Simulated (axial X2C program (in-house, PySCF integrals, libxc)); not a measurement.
# ScC: bond curves with and without spin–orbit coupling, part 2 of 2

Computed with an in-house X2C program for linear molecules on PySCF integrals; all-electron X2C, Sc dyall-cv3z, C dyall-v3z.

### 9 PBE0, 2c

State followed: Ω = 5/2 (excess of +ω over −ω: 2 × ω = 1/2, ω = 3/2). The scan is laid around 1.862 Å, a first estimate of the minimum, and this SCF restarts from the orbitals of the search.

Output at 1.862 Å:

```text
two-component X2C + atomic mean field  PBE0
basis functions 173  fitting functions 942  grid points 5080
iter        total energy     max residual
   1       -798.954965396     6.26e+00
   2       -800.062478908     5.18e+00
   3       -801.071803098     3.55e+00
   4       -801.610572473     1.02e+00
   5       -801.713752883     4.23e-01
   6       -801.766346552     2.28e-01
   7       -801.782523706     1.30e-01
   8       -801.789233061     5.79e-02
   9       -801.791146627     3.39e-02
  10       -801.791893219     2.46e-02
  11       -801.792008831     2.02e-02
  12       -801.792058790     6.28e-03
  13       -801.792072344     2.11e-03
  14       -801.792076247     7.28e-04
  15       -801.792077357     1.11e-03
  16       -801.792077549     1.27e-03
  17       -801.792077724     1.72e-04
  18       -801.792077762     1.21e-04
  19       -801.792077783     1.22e-04
  20       -801.792077790     7.40e-05
  21       -801.792077793     3.50e-05
  22       -801.792077794     2.99e-05
  23       -801.792077794     6.62e-06
converged
one-electron -1167.81390537  Coulomb 374.74403593  exact exchange -10.85483791  xc functional -33.51191877  nuclear repulsion 35.80898420  atomic mean-field constant -0.16443588
```

Along the bond, energies from the lowest point:

```csv
R (Å),E (eV),μ (D),HOMO (eV),LUMO (eV),iterations
1.620,0.8743,-2.51,-4.47,-3.36,33
1.694,0.3770,-2.95,-4.58,-3.09,30
1.750,0.1528,-3.25,-4.65,-2.92,30
1.806,0.0335,-3.53,-4.72,-2.77,30
1.862,0.0000,-3.78,-4.77,-2.63,23
1.927,0.0464,-4.03,-4.83,-2.49,28
1.992,0.1589,-4.19,-4.70,-2.54,31
2.076,0.3523,-4.21,-4.58,-2.65,30
2.179,0.6002,-4.15,-4.59,-2.74,29
2.328,0.9583,-4.30,-4.72,-2.86,29
```

Dipoles are positive if C is the positive end.

Outer spinors at the reference distance:

```tsv
ω	occupied	ε (eV)	atomic character	λ mixture
-3/2	yes	-35.24	99% Sc p	100% π
-1/2	yes	-34.99	96% Sc p	95% σ, 5% π
1/2	yes	-14.99	62% C s, 14% Sc d, 11% Sc p	100% σ
-1/2	yes	-12.26	60% C s, 14% Sc d, 12% Sc p	100% σ
1/2	yes	-6.87	66% C p, 24% Sc d, 4% Sc p	100% σ
-1/2	yes	-6.33	60% C p, 31% Sc d, 5% Sc p	100% π
3/2	yes	-6.33	60% C p, 31% Sc d, 5% Sc p	100% π
1/2	yes	-5.04	48% C p, 44% Sc d, 4% Sc p	100% π
1/2	yes	-4.77	68% Sc s, 13% Sc d, 12% Sc p	100% σ
-3/2	no	-2.63	46% C p, 45% Sc d, 6% Sc p	100% π
-1/2	no	-2.34	52% Sc s, 23% Sc p, 21% C p	100% σ
-1/2	no	-1.86	48% Sc d, 25% C p, 20% Sc s	100% σ
-1/2	no	-1.55	63% Sc p, 31% Sc d, 5% C p	100% π
```

PBE0 fields in the half plane through the axis: z from -2.4 to 4.2 Å across, distance from the axis 0.15 to 2.25 Å upwards; Sc lies at z = 0 and C at z = 1.862 Å; the ELF is damped to zero where the density is low.

log10 density (e/bohr³). Ten even steps from '0' (-4.77 ) to '9' (1.39 ):
```
12222233332222222211000
22223333333333332221100
22333333333344433322110
22333444444444444332211
23334445555555554433221
23334456665556655543321
23344567776666666544321
23344678977666876544321
```

ELF. Ten even steps from '0' (0.00 ) to '9' (0.94 ):
```
13689987532111110000000
36899986432223322100000
58999863212345554210000
79986421001367776531000
88852111111378888753100
88621147762379999875200
87410388796378479986310
76311591918372918987410
```

No constants are quoted: the solution changes its character somewhere along the scan, so the fit is set aside.

### 10 HF, 2c

Output at 1.862 Å:

```text
two-component X2C + atomic mean field  HF
basis functions 173  fitting functions 942  grid points 5080
iter        total energy     max residual
   1       -800.844672743     1.83e-01
   2       -800.865677586     2.16e-02
   3       -800.870577276     4.09e-02
   4       -800.872431579     8.51e-03
   5       -800.874858362     2.56e-02
   6       -800.876977546     3.17e-02
   7       -800.879337544     2.47e-02
   8       -800.881874275     6.53e-03
   9       -800.885149546     2.16e-02
  10       -800.885828014     1.33e-02
  11       -800.886130664     5.40e-03
  12       -800.886318058     2.70e-03
  13       -800.886330273     2.88e-04
  14       -800.886332025     1.47e-04
  15       -800.886332701     6.54e-05
  16       -800.886332849     6.34e-05
  17       -800.886333223     6.82e-05
  18       -800.886333485     7.37e-05
  19       -800.886334000     9.44e-05
  20       -800.886334574     1.11e-04
  21       -800.886335105     9.06e-05
  22       -800.886335338     4.21e-05
  23       -800.886335396     1.29e-05
  24       -800.886335408     9.55e-06
  25       -800.886335412     6.71e-06
  26       -800.886335414     4.23e-06
  27       -800.886335415     2.59e-06
converged
one-electron -1167.23418088  Coulomb 374.28592519  exact exchange -43.58262804  xc functional 0.00000000  nuclear repulsion 35.80898420  atomic mean-field constant -0.16443588
```

No constants are quoted: the solution changes its character somewhere along the scan, so the fit is set aside.

### 11 PBE, 2c

The SCF at the reference distance of 1.862 Å:

```text
two-component X2C + atomic mean field  PBE
basis functions 173  fitting functions 942  grid points 5080
iter        total energy     max residual
   1       -801.771547183     6.21e-02
   2       -801.772995764     4.02e-02
   3       -801.773363678     3.39e-02
   4       -801.774630220     3.72e-03
   5       -801.774645620     3.17e-03
   6       -801.774679368     2.03e-04
   7       -801.774679989     3.14e-04
   8       -801.774680488     6.84e-05
   9       -801.774680504     1.23e-05
  10       -801.774680506     3.09e-06
converged
one-electron -1168.17555181  Coulomb 375.10979628  exact exchange 0.00000000  xc functional -44.35347329  nuclear repulsion 35.80898420  atomic mean-field constant -0.16443588
```

Re = 1.877 Å, ωe = 768 cm⁻¹, ωexe = 3.77 cm⁻¹, Be = 0.505 cm⁻¹, De = 3.93 eV, μ = -3.57 D.

### 12 MP2 and beyond, 2c

Correlated methods: 15 electrons correlated (frozen shells, counted by type: Sc 2 s, 1 p; C 1 s), 273 virtual spinors in MP2, 90 natural virtuals in coupled cluster.

Output of the correlated part at 1.862 Å:

```text
correlated 15  virtual 273  natural virtual 90  E(MP2) -0.424036732  MP2 remainder -0.028113290
iter   CCSD correlation   residual
   1     -0.417286732   1.32e-01
   2     -0.428496178   7.76e-02
   3     -0.435583725   5.48e-02
   4     -0.440086052   3.68e-02
   5     -0.442350696   1.72e-02
   6     -0.443158586   7.96e-03
   7     -0.443425031   3.72e-03
   8     -0.443328233   2.11e-03
   9     -0.443370733   1.09e-03
  10     -0.443357300   4.79e-04
  11     -0.443364662   2.09e-04
  12     -0.443368076   9.14e-05
  13     -0.443367036   4.64e-05
  14     -0.443367858   2.46e-05
  15     -0.443367801   1.33e-05
  16     -0.443368302   7.59e-06
  17     -0.443368461   3.58e-06
  18     -0.443368516   2.18e-06
  19     -0.443368516   1.45e-06
(T) -0.020539611  T1 0.0904  D1 0.2620  max T2 0.106
```

MP2: No constants are quoted: the reference changes its character somewhere along the scan, so the fit is set aside.

CCSD: No constants are quoted: the reference changes its character somewhere along the scan, so the fit is set aside.

CCSD(T): No constants are quoted: the reference changes its character somewhere along the scan, so the fit is set aside.

### 13 A higher determinant, 2c

State: Ω = 1/2 (excess of +ω over −ω: ω = 1/2).

Output at the reference distance:

```text
two-component X2C + atomic mean field  PBE0
basis functions 173  fitting functions 942  grid points 5080
iter        total energy     max residual
   1       -798.954636410     6.26e+00
   2       -800.062096195     5.18e+00
   3       -801.071309740     3.55e+00
   4       -801.610009856     1.02e+00
   5       -801.713149331     4.24e-01
   6       -801.765999129     2.28e-01
   7       -801.782247314     1.30e-01
   8       -801.788973132     5.79e-02
   9       -801.790887295     3.38e-02
  10       -801.791636520     2.44e-02
  11       -801.791752247     2.02e-02
  12       -801.791801671     6.28e-03
  13       -801.791815283     2.11e-03
  14       -801.791819190     7.22e-04
  15       -801.791820356     4.27e-04
  16       -801.791820582     4.48e-04
  17       -801.791820670     2.53e-04
  18       -801.791820706     1.19e-04
  19       -801.791820724     5.57e-05
  20       -801.791820730     3.68e-05
  21       -801.791820733     3.13e-05
  22       -801.791820734     1.17e-05
converged
one-electron -1167.81327593  Coulomb 374.74367471  exact exchange -10.85485052  xc functional -33.51191731  nuclear repulsion 35.80898420  atomic mean-field constant -0.16443588
```

```csv
R (Å),E above the lowest PBE0 point (eV)
1.620,0.265
1.694,0.085
1.750,0.160
1.806,0.041
1.862,0.007
1.927,0.053
1.992,0.165
2.076,0.359
2.179,0.606
```

No constants are quoted: the solution changes its character somewhere along the scan, so the fit is set aside.

### 14 The 2c curves together

Energy (eV) of the followed determinant, 2c, from each level's lowest point:

```csv
R (Å),PBE0 (jumps),HF (jumps),MP2 (its reference jumps),CCSD (its reference jumps),CCSD(T) (its reference jumps),PBE
1.620,0.874,2.154,0.481,n/a,n/a,0.956
1.694,0.377,1.555,0.000,0.327,0.275,0.437
1.750,0.153,1.225,0.031,0.102,0.059,0.194
1.806,0.034,0.914,0.262,0.021,0.000,0.055
1.862,0.000,0.638,0.320,0.000,0.002,0.000
1.927,0.046,0.384,0.329,0.024,0.062,0.021
1.992,0.159,0.202,0.334,0.078,0.156,0.114
2.076,0.352,0.061,0.368,0.172,0.299,0.307
2.179,0.600,0.000,0.485,n/a,n/a,0.615
2.328,0.958,0.045,0.726,n/a,n/a,1.115
```

Time for the job: 3.9 min (1 thread of Arm Neoverse V1, shared host); peak memory 0.95 GiB.

### 15 What came out

The summary covers parts 1 to 2.

Lowest determinant that the search found at its distance, spin-free: M_S = 3/2, Λ = 1 (beyond closed shells: 2 × σα, π+α, π+β, π-α).

Lowest determinant that the search found at its distance, 2c: Ω = 5/2 (excess of +ω over −ω: 2 × ω = 1/2, ω = 3/2).

```tsv
Hamiltonian	level	Re (Å)	ωe (cm⁻¹)	De (eV)	μ (D)
spin-free	PBE	1.878	768	3.93	-3.57
2c	PBE	1.877	768	3.93	-3.57
```

Dipoles are positive if C is the positive end. No constants: spin-free PBE0 (the solution changes its character somewhere along the scan, so the fit is set aside); spin-free HF (the solution changes its character somewhere along the scan, so the fit is set aside); spin-free MP2 (the reference changes its character somewhere along the scan, so the fit is set aside); spin-free CCSD (the reference changes its character somewhere along the scan, so the fit is set aside); spin-free CCSD(T) (the reference changes its character somewhere along the scan, so the fit is set aside); 2c PBE0 (the solution changes its character somewhere along the scan, so the fit is set aside); 2c HF (the solution changes its character somewhere along the scan, so the fit is set aside); 2c MP2 (the reference changes its character somewhere along the scan, so the fit is set aside); 2c CCSD (the reference changes its character somewhere along the scan, so the fit is set aside); 2c CCSD(T) (the reference changes its character somewhere along the scan, so the fit is set aside).

Time per point (s) on 1 thread of Arm Neoverse V1, shared host (2c runs); the times are rough: PBE 0.64.

What this shows: At PBE, going from spin-free to two-component changes Re by 0 mÅ, ωe by 0.0 %; the spin-free picture holds up (part of it comes from the scalar share of the two-electron terms). De moves by 0.00 eV; both De rest on single-determinant atoms, which can miss part of an open shell's spin–orbit lowering.

De refers to Sc + C, each in the lowest determinant found, which need not be this curve's own limit. Each curve is one determinant whose occupation by symmetry is held fixed; it was picked as the lowest of a PBE0 search that is not exhaustive. De is counted from the lowest determinant-based energies of the atoms at the same level, without counterpoise correction. Density functionals use the spin component along the axis (collinear). With several unpaired electrons one determinant need not be a pure state. At some level an empty orbital lies below a filled one.

Time and hardware: 13 timed runs behind this (inputs of 2 atoms) took 3.9 to 69 s of wall time each (median 9.6 s), on one thread of Arm Neoverse V1. The machines were shared, so the times are rough.
